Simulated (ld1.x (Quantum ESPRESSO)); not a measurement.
# A TM potential for Hf, from input to tests, part 2 of 2

Aim: build the potential from the settings below, then test how well it stands in for the atom: other configurations, scattering, ghost states and the plane-wave cutoff that it needs.

ld1.x (Quantum ESPRESSO) 7.5; PW91, fully relativistic. Step numbers count through all parts.

### Step 3. Configuration tests

The input, Hf.test.in:

```
 &input
   title='Hf', zed=72., rel=2, dft='PW91', iswitch=2,
   config='[Xe] 4f14 5d3 6s1 6p0', rel_dist='average'
 /
 &test
   file_pseudo='Hf.UPF', nconf=8,
   configts(1)='5p6 5d3 6s1 6p0',
   configts(2)='5p6 5d2 6s2 6p0',
   configts(3)='5p6 5d2 6s1 6p0',
   configts(4)='5p6 5d2 6s0 6p0',
   configts(5)='5p6 5d2 6s0 6p2',
   configts(6)='5p6 5d3 6s0 6p0',
   configts(7)='5p6 5d2.5 6s1.5 6p0',
   configts(8)='5p6 5d2 6s1 6p1'
 /
```

Started as:

```console
$ ld1.x < Hf.test.in > Hf.test.out
```

Hf.test.out, the pseudopotential blocks:

```text
     ---------------------- Testing the pseudopotential ----------------------

     Hf
     dirac relativistic calculation

     atomic number is 72.00   valence charge is 10.00
     dft =PW91   lsd =0 sic =0 latt =0  beta=0.20 tr2=1.0E-14
     mesh =1271 r(mesh) =  99.31870 xmin = -7.00 dx = 0.01250

     n l  j  nl             e AE (Ry)       e PS (Ry)    De AE-PS (Ry)
     2 1 0.5 5P   1( 2.00)       -2.93119       -2.93119        0.00000
     2 1 1.5 5P   1( 4.00)       -2.36392       -2.36394        0.00002
     3 2 1.5 5D   1( 1.20)       -0.16801       -0.14979       -0.01822  !
     3 2 2.5 5D   1( 1.80)       -0.13864       -0.14979        0.01115  !
     1 0 0.5 6S   1( 1.00)       -0.35182       -0.35182       -0.00000
     3 1 0.5 6P   1( 0.00)       -0.11452       -0.11846        0.00394
     3 1 1.5 6P   1( 0.00)       -0.09028       -0.08818       -0.00210

     eps = 2.6E-15  iter = 13

     Etot =  -30198.336924 Ry,  -15099.168462 Ha, -410869.305009 eV
     Etotps =  -114.733734 Ry,     -57.366867 Ha,   -1561.031973 eV

     Ekin =      25.348274 Ry,      12.674137 Ha,     344.880837 eV
     Encl =    -124.311222 Ry,     -62.155611 Ha,   -1691.340334 eV
     Ehrt =      48.761413 Ry,      24.380706 Ha,     663.432819 eV
     Ecxc =     -64.259884 Ry,     -32.129942 Ha,    -874.300260 eV
     (Ecc =     -51.269892 Ry,     -25.634946 Ha,    -697.562412 eV)
     Epseu=      -0.272315 Ry,      -0.136158 Ha,      -3.705035 eV

     ---------------------- End of pseudopotential test ----------------------

     ---------------------- Testing the pseudopotential ----------------------

     Hf
     [...]
     n l  j  nl             e AE (Ry)       e PS (Ry)    De AE-PS (Ry)
     2 1 0.5 5P   1( 2.00)       -3.02820       -3.03858        0.01039  !
     2 1 1.5 5P   1( 4.00)       -2.45640       -2.46506        0.00866  !
     3 2 1.5 5D   1( 0.80)       -0.22193       -0.20348       -0.01845  !
     3 2 2.5 5D   1( 1.20)       -0.18890       -0.20348        0.01458  !
     1 0 0.5 6S   1( 2.00)       -0.37902       -0.37827       -0.00075
     3 1 0.5 6P   1( 0.00)       -0.12631       -0.13124        0.00493
     3 1 1.5 6P   1( 0.00)       -0.09822       -0.09556       -0.00266

     eps = 3.9E-15  iter = 10

     Etot =  -30198.526961 Ry,  -15099.263480 Ha, -410871.890593 eV
     Etotps =  -114.923183 Ry,     -57.461591 Ha,   -1563.609558 eV
     dEtot_ae =      -0.190037 Ry
     dEtot_ps =      -0.189449 Ry,   Delta E=      -0.000588 Ry

     [...]
     ---------------------- End of pseudopotential test ----------------------

     ---------------------- Testing the pseudopotential ----------------------

     Hf
     [...]
     n l  j  nl             e AE (Ry)       e PS (Ry)    De AE-PS (Ry)
     2 1 0.5 5P   1( 2.00)       -3.53907       -3.54586        0.00679  !
     2 1 1.5 5P   1( 4.00)       -2.96747       -2.97332        0.00585  !
     3 2 1.5 5D   1( 0.80)       -0.70440       -0.68338       -0.02102  !
     3 2 2.5 5D   1( 1.20)       -0.66674       -0.68338        0.01664  !
     1 0 0.5 6S   1( 1.00)       -0.81079       -0.81087        0.00007
     3 1 0.5 6P   1( 0.00)       -0.50429       -0.51308        0.00879  !
     3 1 1.5 6P   1( 0.00)       -0.45803       -0.45319       -0.00485

     eps = 9.6E-15  iter =  9

     Etot =  -30197.936482 Ry,  -15098.968241 Ha, -410863.856723 eV
     Etotps =  -114.333051 Ry,     -57.166526 Ha,   -1555.580406 eV
     dEtot_ae =       0.400442 Ry
     dEtot_ps =       0.400683 Ry,   Delta E=      -0.000241 Ry

     [...]
     ---------------------- End of pseudopotential test ----------------------

     ---------------------- Testing the pseudopotential ----------------------

     Hf
     [...]
     n l  j  nl             e AE (Ry)       e PS (Ry)    De AE-PS (Ry)
     2 1 0.5 5P   1( 2.00)       -4.13649       -4.13946        0.00296
     2 1 1.5 5P   1( 4.00)       -3.56332       -3.56634        0.00302
     3 2 1.5 5D   1( 0.80)       -1.25726       -1.23384       -0.02342  !
     3 2 2.5 5D   1( 1.20)       -1.21468       -1.23384        0.01916  !
     1 0 0.5 6S   1( 0.00)       -1.28802       -1.28981        0.00179
     3 1 0.5 6P   1( 0.00)       -0.93354       -0.94725        0.01372  !
     3 1 1.5 6P   1( 0.00)       -0.87053       -0.86343       -0.00710  !

     eps = 1.5E-15  iter =  9

     Etot =  -30196.891116 Ry,  -15098.445558 Ha, -410849.633790 eV
     Etotps =  -113.286874 Ry,     -56.643437 Ha,   -1541.346444 eV
     dEtot_ae =       1.445808 Ry
     dEtot_ps =       1.446860 Ry,   Delta E=      -0.001052 Ry

     [...]
     ---------------------- End of pseudopotential test ----------------------

     ---------------------- Testing the pseudopotential ----------------------

     Hf
     [...]
     n l  j  nl             e AE (Ry)       e PS (Ry)    De AE-PS (Ry)
     2 1 0.5 5P   1( 2.00)       -3.23445       -3.23593        0.00148
     2 1 1.5 5P   1( 4.00)       -2.66148       -2.66351        0.00203
     3 2 1.5 5D   1( 0.80)       -0.38903       -0.36853       -0.02050  !
     3 2 2.5 5D   1( 1.20)       -0.35156       -0.36853        0.01697  !
     1 0 0.5 6S   1( 0.00)       -0.49937       -0.50089        0.00153
     3 1 0.5 6P   1( 0.67)       -0.22054       -0.22808        0.00753  !
     3 1 1.5 6P   1( 1.33)       -0.18444       -0.18145       -0.00299

     eps = 4.6E-15  iter = 18

     Etot =  -30197.949868 Ry,  -15098.974934 Ha, -410864.038854 eV
     Etotps =  -114.345822 Ry,     -57.172911 Ha,   -1555.754170 eV
     dEtot_ae =       0.387055 Ry
     dEtot_ps =       0.387911 Ry,   Delta E=      -0.000856 Ry

     [...]
     ---------------------- End of pseudopotential test ----------------------

     ---------------------- Testing the pseudopotential ----------------------

     Hf
     [...]
     n l  j  nl             e AE (Ry)       e PS (Ry)    De AE-PS (Ry)
     2 1 0.5 5P   1( 2.00)       -3.39494       -3.39002       -0.00492
     2 1 1.5 5P   1( 4.00)       -2.82915       -2.82533       -0.00381
     3 2 1.5 5D   1( 1.20)       -0.60975       -0.58872       -0.02103  !
     3 2 2.5 5D   1( 1.80)       -0.57567       -0.58872        0.01305  !
     1 0 0.5 6S   1( 0.00)       -0.75273       -0.75414        0.00142
     3 1 0.5 6P   1( 0.00)       -0.46416       -0.47149        0.00733  !
     3 1 1.5 6P   1( 0.00)       -0.42326       -0.41960       -0.00366

     eps = 1.5E-15  iter =  9

     Etot =  -30197.789557 Ry,  -15098.894778 Ha, -410861.857704 eV
     Etotps =  -114.185679 Ry,     -57.092839 Ha,   -1553.575307 eV
     dEtot_ae =       0.547367 Ry
     dEtot_ps =       0.548055 Ry,   Delta E=      -0.000688 Ry

     [...]
     ---------------------- End of pseudopotential test ----------------------

     ---------------------- Testing the pseudopotential ----------------------

     Hf
     [...]
     n l  j  nl             e AE (Ry)       e PS (Ry)    De AE-PS (Ry)
     2 1 0.5 5P   1( 2.00)       -2.97555       -2.98001        0.00446
     2 1 1.5 5P   1( 4.00)       -2.40617       -2.40985        0.00368
     3 2 1.5 5D   1( 1.00)       -0.19203       -0.17340       -0.01863  !
     3 2 2.5 5D   1( 1.50)       -0.16091       -0.17340        0.01249  !
     1 0 0.5 6S   1( 1.50)       -0.36383       -0.36337       -0.00046
     3 1 0.5 6P   1( 0.00)       -0.11941       -0.12370        0.00429
     3 1 1.5 6P   1( 0.00)       -0.09340       -0.09098       -0.00242

     eps = 8.6E-15  iter = 11

     Etot =  -30198.435006 Ry,  -15099.217503 Ha, -410870.639482 eV
     Etotps =  -114.831852 Ry,     -57.415926 Ha,   -1562.366946 eV
     dEtot_ae =      -0.098082 Ry
     dEtot_ps =      -0.098119 Ry,   Delta E=       0.000037 Ry

     [...]
     ---------------------- End of pseudopotential test ----------------------

     ---------------------- Testing the pseudopotential ----------------------

     Hf
     [...]
     n l  j  nl             e AE (Ry)       e PS (Ry)    De AE-PS (Ry)
     2 1 0.5 5P   1( 2.00)       -3.13490       -3.14100        0.00610  !
     2 1 1.5 5P   1( 4.00)       -2.56267       -2.56811        0.00544  !
     3 2 1.5 5D   1( 0.80)       -0.30968       -0.29016       -0.01952  !
     3 2 2.5 5D   1( 1.20)       -0.27435       -0.29016        0.01581  !
     1 0 0.5 6S   1( 1.00)       -0.44428       -0.44460        0.00032
     3 1 0.5 6P   1( 0.33)       -0.17668       -0.18299        0.00631  !
     3 1 1.5 6P   1( 0.67)       -0.14403       -0.14117       -0.00285

     eps = 6.1E-15  iter = 19

     Etot =  -30198.246145 Ry,  -15099.123072 Ha, -410868.069896 eV
     Etotps =  -114.642651 Ry,     -57.321325 Ha,   -1559.792723 eV
     dEtot_ae =       0.090779 Ry
     dEtot_ps =       0.091083 Ry,   Delta E=      -0.000304 Ry

     [...]
     ---------------------- End of pseudopotential test ----------------------
```

The tests as a table, with energies relative to 5p6 5d3 6s1 6p0.

| valence configuration | charge | ΔE all-electron (eV) | error AE − PS (meV) |
| --- | --- | --- | --- |
| 5p6 5d2 6s2 6p0 | 0 | -2.586 | -8.0 |
| 5p6 5d2 6s1 6p0 | +1 | 5.448 | -3.3 |
| 5p6 5d2 6s0 6p0 | +2 | 19.671 | -14 |
| 5p6 5d2 6s0 6p2 | 0 | 5.266 | -12 |
| 5p6 5d3 6s0 6p0 | +1 | 7.447 | -9.4 |
| 5p6 5d2.5 6s1.5 6p0 | 0 | -1.334 | +0.5 |
| 5p6 5d2 6s1 6p1 | 0 | 1.235 | -4.1 |

### Step 4. Logarithmic derivatives

Taken from the files of the generation run. The phase is arctan(r·u′/u) with u = r·R, unwrapped, with energies in Ry. A pole is an energy at which the radial function vanishes at the test radius. The pseudo phase is shifted by a multiple of π to meet the all-electron one at the reference energy. Levels narrower than the energy grid can be missing from the poles. The last column is the largest difference on the grid between −1 and +1 Ry.

| channel | radius (bohr) | reference (Ry) | poles AE | poles PS | window around the reference with phases within 0.05 rad (Ry) | largest difference near zero (rad) |
| --- | --- | --- | --- | --- | --- | --- |
| s | 2.56 | -0.35 | -4.77, 3.11 | -2.44, 2.61 | -2.2 to 2.9 | 0.015 |
| p1/2 | 2.56 | -2.93 | -2.80, 4.44 | -2.80, 3.90 | below 0.2 | 0.211 |
| p3/2 | 2.56 | -2.36 | -2.16 | -2.16 | below 0.7 | 0.099 |
| d3/2 | 2.56 | -0.17 | 0.76 | 0.82 | not even at the reference energy | 0.106 |
| d5/2 | 2.56 | -0.14 | 0.87 | 0.82 | not even at the reference energy | 0.064 |

Phases (rad) along the scan:

```csv
E (Ry),p1/2 AE,p1/2 PS,d3/2 AE,d3/2 PS
-5.00,1.371,1.371,1.392,1.392
-4.48,1.351,1.351,1.381,1.381
-3.96,1.319,1.318,1.368,1.368
-3.44,1.229,1.229,1.351,1.351
-2.92,-1.359,-1.359,1.330,1.330
-2.40,-1.732,-1.732,1.299,1.299
-1.88,-1.799,-1.800,1.252,1.253
-1.36,-1.854,-1.857,1.168,1.171
-0.84,-1.923,-1.929,0.957,0.969
-0.32,-2.031,-2.046,-0.080,0.026
0.20,-2.241,-2.285,-1.304,-1.266
0.72,-2.759,-2.914,-1.559,-1.542
1.24,-3.699,-3.880,-1.672,-1.660
1.76,-4.233,-4.323,-1.760,-1.748
2.28,-4.448,-4.503,-1.861,-1.847
2.80,-4.557,-4.599,-2.025,-2.004
3.32,-4.624,-4.662,-2.405,-2.364
3.84,-4.671,-4.708,-3.387,-3.341
4.36,-4.707,-4.748,-4.135,-4.131
4.88,-4.739,-4.786,-4.398,-4.402
```

### Step 5. Plane-wave convergence, by spherical Bessel functions

A separate test, outside the generator: the pseudo-atom's Hamiltonian at the reference potential is diagonalised in spherical Bessel functions j_l(qr) that vanish at 20 bohr, with q² up to the cutoff.

All-electron valence levels (Ry): 6s -0.3518, 5p1/2 -2.9312, 6p1/2 -0.1145, 5p3/2 -2.3639, 6p3/2 -0.0903, 5d3/2 -0.1680, 5d5/2 -0.1386. The lowest levels of each channel (Ry) by cutoff; the last column sums, over occupied levels, occupation times the distance from the level at 400 Ry. A positive value at high cutoff is not a bound level.

```csv
cutoff (Ry),s #1,s #2,p1/2 #1,p1/2 #2,p3/2 #1,p3/2 #2,d3/2 #1,d5/2 #1,f #1,Σ f·Δε (mRy)
8,-1.4612,-0.3397,-2.4028,-0.0836,-2.0511,-0.0734,-0.0440,-0.0440,0.0989,2637.4
12,-2.2467,-0.3497,-2.7943,-0.1055,-2.3031,-0.0839,-0.1016,-0.1016,0.0989,664.1
18,-2.4652,-0.3508,-2.9150,-0.1167,-2.3343,-0.0847,-0.1406,-0.1406,0.0989,179.5
25,-2.4728,-0.3513,-2.9198,-0.1183,-2.3443,-0.0861,-0.1485,-0.1485,0.0989,105.6
35,-2.4732,-0.3517,-2.9268,-0.1183,-2.3602,-0.0878,-0.1497,-0.1497,0.0989,23.9
40,-2.4732,-0.3517,-2.9290,-0.1184,-2.3622,-0.0880,-0.1498,-0.1498,0.0989,11.5
45,-2.4732,-0.3518,-2.9305,-0.1184,-2.3631,-0.0881,-0.1498,-0.1498,0.0989,4.6
50,-2.4732,-0.3518,-2.9308,-0.1184,-2.3632,-0.0881,-0.1498,-0.1498,0.0989,3.8
60,-2.4733,-0.3518,-2.9309,-0.1184,-2.3633,-0.0881,-0.1498,-0.1498,0.0989,3.2
80,-2.4735,-0.3518,-2.9311,-0.1184,-2.3639,-0.0881,-0.1498,-0.1498,0.0989,0.4
100,-2.4735,-0.3518,-2.9312,-0.1184,-2.3639,-0.0881,-0.1498,-0.1498,0.0989,0.1
400,-2.4735,-0.3518,-2.9312,-0.1184,-2.3639,-0.0881,-0.1498,-0.1498,0.0989,0.0
```

The sum stays within 10 mRy from 45 Ry and within 1 mRy from 80 Ry. The sum leaves out empty levels, which can need more. Ghost test: ghost state, bound below the all-electron valence or empty levels of the same l: s at -33.7 eV.

### Step 6. Results

The summary covers parts 1 to 2.

```
                                                quantity                         value
               cutoffs for 10 and 1 mRy, occupied levels               45 Ry and 80 Ry
                                            bound ghosts                s at -33.65 eV
                       largest miss of a reference level                  248 meV (5d)
                            largest test error (AE − PS)  -14 meV, for 5p6 5d2 6s0 6p0
largest phase difference near zero energy, channels read                     0.211 rad
```

It has a bound ghost (s), a state that the atom doesn't have, and that rules the file out. Already in the reference configuration the 5d level is off by 248 meV: its channel is the local one, which carries no spin-orbit splitting. By total energies transferability is good: the largest error is 14 meV on 19.7 eV, for 5p6 5d2 6s0 6p0. Atomic tests can pass in spite of a ghost, since they solve only for the levels asked. It counts as of middling hardness, with 45 Ry needed at the looser tolerance. The slowest occupied level is 5p: taken alone it needs 45 Ry to come within 1 mRy, against 30 Ry for 5d. Of the channels read, p1/2 scatters worst near zero energy, by up to 0.21 rad. These are tests on the free atom; a crystal test is still owed.

Run time: the run behind this took 2.6 s (wall time) on one thread (processor not recorded).
